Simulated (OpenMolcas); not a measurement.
# Tc³⁺ among point charges: CASSCF and CASPT2 levels and susceptibility, part 2 of 2

How does a field of 5 point charges split the states of Tc³⁺, and what χT follows?

OpenMolcas 26.06; ANO-RCC-VDZP, DKH2, active space 4 electrons in 5 orbitals (4d), orbitals: per spin and parity. Surroundings: 5 point charges of -1 e arranged as a square pyramid (C4v), 1.85 Å from the ion, with the axial distance 1.906 Å.

### Step 7. CASPT2: IPEA 0.25, imaginary shift 0.1 (closed shells correlated: 4s 4p)

The input, a.inp:

```
>>> COPY JOB001 $Project.JobIph
&CASPT2
Multistate=5 1 2 3 4 5
NoMult
Frozen=14
IPEA=0.25
Imaginary=0.1
MaxIter=60
WThr=0.0 0.3 0.05
PrWF=0.5
NoMix
>>> COPY JOB002 $Project.JobIph
&CASPT2
Multistate=45 1 2 3 4 5 6 7 8 9 10 11 12 13 14 15 16 17 18 19 20 21 22
23 24 25 26 27 28 29 30 31 32 33 34 35 36 37 38 39 40 41 42 43 44 45
NoMult
Frozen=14
IPEA=0.25
Imaginary=0.1
MaxIter=60
WThr=0.0 0.3 0.05
PrWF=0.5
NoMix
>>> COPY JOB003 $Project.JobIph
&CASPT2
Multistate=50 1 2 3 4 5 6 7 8 9 10 11 12 13 14 15 16 17 18 19 20 21 22
23 24 25 26 27 28 29 30 31 32 33 34 35 36 37 38 39 40 41 42 43 44 45 46
47 48 49 50
NoMult
Frozen=14
IPEA=0.25
Imaginary=0.1
MaxIter=60
WThr=0.0 0.3 0.05
PrWF=0.5
NoMix
```

Started as:

```
OMP_NUM_THREADS=1 MOLCAS_MEM=1689 MOLCAS_PROJECT=a pymolcas a.inp > a.log
```

Log:

```text
Orbital specifications:
      -----------------------

      Symmetry species                           1
                                                 a
      Frozen orbitals                           14
      Inactive orbitals                          4
      Active orbitals                            5
      Secondary orbitals                        20
      Deleted orbitals                           0
      Number of basis functions                 43
Type of calculation                        SS-CASPT2
      Fock operator                              state-specific
      IPEA shift                                 0.25
      Real shift                                 0.00
      Imaginary shift                            0.10
      The input orbitals will be transformed to quasi-canonical
Reference energy:       -4285.0257758599
      E2 (Non-variational):      -0.2159022057
      Shift correction:          -0.0001322721
      E2 (Variational):          -0.2160344778
      Total energy:           -4285.2418103377
      Residual norm:              0.0000001344
      Reference weight:           0.95213
      Contributions to the CASPT2 correlation energy
      Active & Virtual Only:         -0.0313771347
      One Inactive Excited:          -0.1050048852
      Two Inactive Excited:          -0.0795201859
Reference energy:       -4284.9907189808
      E2 (Non-variational):      -0.2146161979
      Shift correction:          -0.0001269593
      E2 (Variational):          -0.2147431571
      Total energy:           -4285.2054621380
      Residual norm:              0.0000001730
      Reference weight:           0.95275
      Contributions to the CASPT2 correlation energy
      Active & Virtual Only:         -0.0307306733
      One Inactive Excited:          -0.1048839860
      Two Inactive Excited:          -0.0790015385
::    CASPT2 Root  1     Total energy:  -4285.24181034
::    CASPT2 Root  2     Total energy:  -4285.20546214
::    CASPT2 Root  3     Total energy:  -4285.18727733
::    CASPT2 Root  4     Total energy:  -4285.18136758
::    CASPT2 Root  5     Total energy:  -4285.18136758
Orbital specifications:
      -----------------------

      Symmetry species                           1
                                                 a
      Frozen orbitals                           14
      Inactive orbitals                          4
      Active orbitals                            5
      Secondary orbitals                        20
      Deleted orbitals                           0
      Number of basis functions                 43
Type of calculation                        SS-CASPT2
      Fock operator                              state-specific
      IPEA shift                                 0.25
      Real shift                                 0.00
      Imaginary shift                            0.10
      The input orbitals will be transformed to quasi-canonical
Reference energy:       -4284.9459161734
      E2 (Non-variational):      -0.2191367334
      Shift correction:          -0.0001533270
      E2 (Variational):          -0.2192900605
      Total energy:           -4285.1652062339
      Residual norm:              0.0000003153
      Reference weight:           0.95099
      Contributions to the CASPT2 correlation energy
      Active & Virtual Only:         -0.0326185022
      One Inactive Excited:          -0.1073809802
      Two Inactive Excited:          -0.0791372510
Reference energy:       -4284.9459161732
      E2 (Non-variational):      -0.2191367576
      Shift correction:          -0.0001533273
      E2 (Variational):          -0.2192900849
      Total energy:           -4285.1652062581
      Residual norm:              0.0000003153
      Reference weight:           0.95099
      Contributions to the CASPT2 correlation energy
      Active & Virtual Only:         -0.0326185238
      One Inactive Excited:          -0.1073809828
      Two Inactive Excited:          -0.0791372510
::    CASPT2 Root  1     Total energy:  -4285.16520623
::    CASPT2 Root  2     Total energy:  -4285.16520626
::    CASPT2 Root  3     Total energy:  -4285.16316306
::    CASPT2 Root  4     Total energy:  -4285.16153704
::    CASPT2 Root  5     Total energy:  -4285.15521414
::    CASPT2 Root  6     Total energy:  -4285.15119477
::    CASPT2 Root  7     Total energy:  -4285.15119479
::    CASPT2 Root  8     Total energy:  -4285.15153969
::    CASPT2 Root  9     Total energy:  -4285.14436796
::    CASPT2 Root 10     Total energy:  -4285.14406298
::    CASPT2 Root 11     Total energy:  -4285.14406299
::    CASPT2 Root 12     Total energy:  -4285.13396046
::    CASPT2 Root 13     Total energy:  -4285.13182657
::    CASPT2 Root 14     Total energy:  -4285.13182656
::    CASPT2 Root 15     Total energy:  -4285.12774067
::    CASPT2 Root 16     Total energy:  -4285.12937917
::    CASPT2 Root 17     Total energy:  -4285.11901385
::    CASPT2 Root 18     Total energy:  -4285.12038150
::    CASPT2 Root 19     Total energy:  -4285.12038150
::    CASPT2 Root 20     Total energy:  -4285.11406906
::    CASPT2 Root 21     Total energy:  -4285.11406909
::    CASPT2 Root 22     Total energy:  -4285.11176661
::    CASPT2 Root 23     Total energy:  -4285.11128529
::    CASPT2 Root 24     Total energy:  -4285.10471431
::    CASPT2 Root 25     Total energy:  -4285.10657164
::    CASPT2 Root 26     Total energy:  -4285.10144295
::    CASPT2 Root 27     Total energy:  -4285.10144295
::    CASPT2 Root 28     Total energy:  -4285.09139374
::    CASPT2 Root 29     Total energy:  -4285.08650783
::    CASPT2 Root 30     Total energy:  -4285.08650783
Orbital specifications:
      -----------------------

      Symmetry species                           1
                                                 a
      Frozen orbitals                           14
      Inactive orbitals                          4
      Active orbitals                            5
      Secondary orbitals                        20
      Deleted orbitals                           0
      Number of basis functions                 43
Type of calculation                        SS-CASPT2
      Fock operator                              state-specific
      IPEA shift                                 0.25
      Real shift                                 0.00
      Imaginary shift                            0.10
      The input orbitals will be transformed to quasi-canonical
Reference energy:       -4284.9106539821
      E2 (Non-variational):      -0.2212390332
      Shift correction:          -0.0001429792
      E2 (Variational):          -0.2213820124
      Total energy:           -4285.1320359945
      Residual norm:              0.0000002466
      Reference weight:           0.95039
      Contributions to the CASPT2 correlation energy
      Active & Virtual Only:         -0.0313556326
      One Inactive Excited:          -0.1129340482
      Two Inactive Excited:          -0.0769493525
Reference energy:       -4284.9085428017
      E2 (Non-variational):      -0.2222075884
      Shift correction:          -0.0001517758
      E2 (Variational):          -0.2223593643
      Total energy:           -4285.1309021660
      Residual norm:              0.0000002591
      Reference weight:           0.94991
      Contributions to the CASPT2 correlation energy
      Active & Virtual Only:         -0.0311551294
      One Inactive Excited:          -0.1140483080
      Two Inactive Excited:          -0.0770041511
::    CASPT2 Root  1     Total energy:  -4285.13203599
::    CASPT2 Root  2     Total energy:  -4285.13090217
::    CASPT2 Root  3     Total energy:  -4285.13090217
::    CASPT2 Root  4     Total energy:  -4285.12878465
::    CASPT2 Root  5     Total energy:  -4285.12812772
::    CASPT2 Root  6     Total energy:  -4285.11731235
::    CASPT2 Root  7     Total energy:  -4285.11732781
::    CASPT2 Root  8     Total energy:  -4285.11732781
::    CASPT2 Root  9     Total energy:  -4285.11762977
::    CASPT2 Root 10     Total energy:  -4285.10687936
::    CASPT2 Root 11     Total energy:  -4285.10687937
::    CASPT2 Root 12     Total energy:  -4285.10174057
::    CASPT2 Root 13     Total energy:  -4285.10246799
::    CASPT2 Root 14     Total energy:  -4285.09425206
::    CASPT2 Root 15     Total energy:  -4285.09330258
::    CASPT2 Root 16     Total energy:  -4285.09117828
::    CASPT2 Root 17     Total energy:  -4285.08303280
::    CASPT2 Root 18     Total energy:  -4285.08235086
::    CASPT2 Root 19     Total energy:  -4285.08235086
::    CASPT2 Root 20     Total energy:  -4285.06624251
::    CASPT2 Root 21     Total energy:  -4285.07493197
::    CASPT2 Root 22     Total energy:  -4285.07493198
::    CASPT2 Root 23     Total energy:  -4285.06864386
::    CASPT2 Root 24     Total energy:  -4285.07011151
::    CASPT2 Root 25     Total energy:  -4285.06449649
::    CASPT2 Root 26     Total energy:  -4285.06449648
::    CASPT2 Root 27     Total energy:  -4285.06816509
::    CASPT2 Root 28     Total energy:  -4285.05240748
::    CASPT2 Root 29     Total energy:  -4285.05039562
::    CASPT2 Root 30     Total energy:  -4285.05039561
```

This run took 10 s in all on 1 thread, shared host.

SS-CASPT2: lowest energy less the reference's lowest, -0.2160 hartree; reference weights 0.936 to 0.953.

Spin-free states:

| state | degeneracy | E (cm-1) | free-ion L (%) |
| --- | --- | --- | --- |
| quintet | 1 | 0 | D (100) |
| quintet | 1 | 7978 | D (100) |
| quintet | 1 | 11969 | D (100) |
| quintet | 2 | 13266 | D (100) |
| triplet | 2 | 16813 | H (57) |
| triplet | 1 | 17261 | H (71) |
| triplet | 1 | 17618 | H (71) |
| triplet | 1 | 19006 | H (49) |
| triplet | 1 | 19812 | F (56) |
| triplet | 2 | 19888 | F (39) |
| triplet | 1 | 21386 | P (50) |
| triplet | 2 | 21453 | P (45) |
| triplet | 1 | 23670 | H (56) |
| singlet | 1 | 24093 | I (80) |
| triplet | 2 | 24139 | H (48) |
| singlet | 2 | 24342 | I (75) |
| triplet | 1 | 24676 | F (37) |
| singlet | 1 | 24806 | I (87) |
| singlet | 1 | 24950 | G (42) |
| triplet | 1 | 25035 | H (78) |
| triplet | 2 | 26651 | H (42) |
| triplet | 1 | 26951 | G (58) |
| singlet | 1 | 27254 | G (63) |
| singlet | 2 | 27321 | G (67) |

With spin-orbit coupling:

```csv
E (cm-1),Degeneracy,2S+1,g
0,1,5,
4,1,5,
140,2,5,0.00 0.00 3.47
190,1,5,
8070,1,5,
8110,2,5,0.00 0.00 4.50
8210,1,5,
8220,1,5,
11340,1,5,
11470,2,5,0.00 0.00 4.02
11920,1,5,
11930,1,5,
13080,2,5,0.00 0.00 5.17
13180,1,5,
13660,1,5,
13710,2,5,0.00 0.00 2.68
13800,1,5,
13800,1,5,
13900,2,5,0.00 0.00 9.94
16280,1,3,
16710,1,3,
16820,2,3,0.00 0.00 1.88
17040,1,3,
17160,1,3,
```

Powder χT (cm³ K/mol): 0.90 at 2 K, 1.39 at 5 K, 1.56 at 10 K, 1.69 at 20 K, 1.98 at 50 K, 2.29 at 100 K, 2.45 at 150 K, 2.53 at 200 K, 2.57 at 250 K, 2.61 at 300 K.

### Step 8. The methods side by side

A. CASSCF
B. SS-CASPT2, IPEA 0.25, imaginary shift 0.1 (closed shells correlated: 4s 4p)

| method | ground state | first state of that spin (cm-1) | first gap with spin-orbit (cm-1) | χT at 300 K |
| --- | --- | --- | --- | --- |
| A | quintet | quintet 7694 | 3.4 | 2.60 |
| B | quintet | quintet 7978 | 4.4 | 2.61 |

### Step 9. Summary of results

This closing draws on all 2 parts.

```
                                            quantity                                                                        value
                                              method  SS-CASPT2, IPEA 0.25, imaginary shift 0.1 (closed shells correlated: 4s 4p)
                              spin-free ground state                                          quintet, 1-fold in its orbital part
first state of the same spin within the active space                                                         quintet at 7980 cm⁻¹
                                        lowest level                                                                       1-fold
                                          next level                                                                     4.4 cm⁻¹
                                         χT at 300 K                                                               2.61 cm³ K/mol
                           effective moment at 300 K                                                                      4.57 μB
```

Cost by method:

| method | time of its own steps | time with the reference |
| --- | --- | --- |
| A. CASSCF | 31 s | 31 s |
| B. SS-CASPT2, IPEA 0.25, imaginary shift 0.1, +4s 4p | 10 s | 42 s |

Times are of one thread on a shared host.

What this shows: The spin-free ground state (quintet) comes to 100 % from free-ion D terms and keeps the highest spin of the shell. χT at 300 K is 2.61, against 3.01 cm³ K/mol for the spin alone, so spin-orbit coupling lowers it. An active space of the d shell alone favours high spin; real ions in strong fields can be low spin. The field of point charges can differ much from that of real complexes. With metal d orbitals alone active, the gaps between spin states are rough; where two lie within a few thousand cm-1, their order is open. This is an electrostatic model: the charges have no orbitals.
